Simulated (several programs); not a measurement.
**ZrS2 (2H monolayer) from semi-empirical methods to plane-wave DFT**

A free-standing 2H monolayer of ZrS2, relaxed with r2SCAN in the unnamed code, was computed with several methods. The sheet's in-plane cell has a = 3.578 Å, b = 3.578 Å (γ = 120.0°), and its outermost atoms lie 3.13 Å apart along the normal. Zr is surrounded by 6 S at 2.59 Å; S is surrounded by 3 Zr at 2.59 Å. The calculation is spin-unpolarised, and the structure need not be a phase that has been made.

```xyz
3
Lattice="3.5778 0.0000 0.0000 -1.7889 3.0984 0.0000 0.0000 0.0000 30.9316" Properties=species:S:1:pos:R:3 pbc="T T F"
Zr    0.0000    2.0656    9.0000
S     1.7889    1.0328   10.5630
S     1.7889    1.0328    7.4370
```
Two periodic directions, a and b.

Gaps and times are for a single point on this cell. Times are rough, from shared hosts (AMD EPYC 7R13 Processor; Arm Neoverse V2; NVIDIA H100 80GB HBM3), and each method has its own mesh and cell size. PM6 (MOPAC), PM7 (MOPAC), GFN1-xTB (tblite), GFN2-xTB (tblite) treat a cluster of cells at its zone centre, which samples few k points: where these miss a band edge, the gap comes out too large for that reason alone. Gaps from k meshes are read at a limited set of points (mesh, symmetry points, PBE's band edges), so each method's own least gap may be somewhat smaller. xTB and the PM methods were fitted mostly to molecules, and can miss a solid's gap by electronvolts. Minimal bases can be far off for gaps. Times of the plane-wave ladder aren't listed, since it ran on unlike processors and cards. GLLB-SC's gap includes the derivative discontinuity. d marks a direct gap, i an indirect one (no mark: not told apart).

| method | kind | gap (eV) | atoms computed | processor time |
| --- | --- | --- | --- | --- |
| GFN1-xTB (tblite) | tight binding | 1.11 | cluster | – |
| GFN2-xTB (tblite) | tight binding | 0.91 | cluster | – |
| light PBE (260 eV and a coarse mesh) | light plane-wave | 0.96 i | 3 | 3.6 s |
| PBE+SOC | semilocal | 0.96 i | 3 | – |
| LDA | semilocal | 0.85 i | 3 | – |
| PBE/single zeta (GPAW) | small basis | 0.57 i | 3 | – |
| PM7 (MOPAC) | semi-empirical | 6.04 | cluster | – |
| PBE | semilocal | 0.96 i | 3 | – |
| LC-ωPBE | hybrid | 6.65 i | 3 | – |
| PBE0 | hybrid | 2.52 i | 3 | – |
| Hartree-Fock | exact exchange | 7.90 i | 3 | – |
| r2SCAN | semilocal | 1.27 i | 3 | – |
| HSE06 | hybrid | 1.80 i | 3 | – |
| HSE06+SOC | hybrid | 1.80 i | 3 | – |
| GLLB-SC (GPAW) | model potential | 2.14 | 3 | – |
| PM6 (MOPAC) | semi-empirical | 3.14 | cluster | – |

Against HSE06 (1.80 eV) and with closed or daggered gaps left aside, the nearest gap at the points sampled is that of HSE06+SOC (0.00 eV) and the farthest that of Hartree-Fock (+6.10 eV). HSE06 is only a yardstick of convenience, and nearness to it can be luck.

Only the rows marked +SOC include spin-orbit coupling.
